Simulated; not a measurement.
Working through a geometry optimisation of BrNa (charge +1)

Program: the DFT code, driven from Python.

The cells in order, each with its output:

**Cell 1**
```python
from dataclasses import dataclass
import itertools

import dft as az
from ase.data import atomic_numbers, covalent_radii
import numpy as np
```

**Cell 2**
```python
@dataclass
class Settings:
    basis_set: str = 'def2-SVP'
    level: str = 'mp2'
    charge: int = 1
```

**Cell 3**
```python
settings = Settings()
```

**Cell 4**
```python
GEOMETRY = '''
Na    0.00000    0.00000    0.00000
Br    0.00000    0.00000    2.79000
'''

molecule = az.Crystal.molecule()
for line in GEOMETRY.strip().splitlines():
    symbol, *xyz = line.split()
    molecule = molecule.atom(symbol, [float(v) for v in xyz])
```

**Cell 5**
```python
setup = (
    molecule.calculation()
    .basis(gaussian=settings.basis_set)
    .correlation(settings.level)
    .charge(settings.charge)
    .spin('collinear', total=1)
)
symbols = [site.symbol for site in molecule.cartesian_sites]
start = np.array([site.position_ang for site in molecule.cartesian_sites], dtype=float)
rep = setup.relax(force_tolerance=0.01).run(threads=1, backend='cpu').report
end = np.array(rep['positions_ang'])
```

**Cell 6**
```python
print(f'E = {rep["free_energy_ev"]:.6f} eV = {rep["free_energy_ev"] / 27.211386246:.7f} Ha')
print('converged:', rep['converged'], ' doubts:', rep['published_state_doubts'] or 'none')
```
Output:
```text
E = -74393.675451 eV = -2733.9171470 Ha
converged: True  doubts: none
```

**Cell 7**
```python
# pairs closer than 1.2 times the sum of covalent radii, before or after
radius = [covalent_radii[atomic_numbers[s]] for s in symbols]
span = lambda where, i, j: np.linalg.norm(where[i] - where[j])
bonded = [(i, j) for i, j in itertools.combinations(range(len(symbols)), 2) if min(span(start, i, j), span(end, i, j)) < 1.2 * (radius[i] + radius[j])]
print('pair        before    after (A)')
for i, j in bonded:
    print(f'{symbols[i]}{i}-{symbols[j]}{j}'.ljust(10), f'{span(start, i, j):8.4f} {span(end, i, j):8.4f}')
```
Output:
```text
pair        before    after (A)
Na0-Br1      2.7900   3.0016
```

These settings explore the input space; basis and method may be short of convergence. The end point is the stationary point reached from this start; no frequency run checks that it is a minimum, and the basis set is modest. The run takes the species as open-shell (spin multiplicity 2), which needn't be its ground state. The spin state was assumed, and another may lie lower. Timing: 10 s on 1 thread of Arm Neoverse N1 (shared host), peak memory 0.19 GiB.
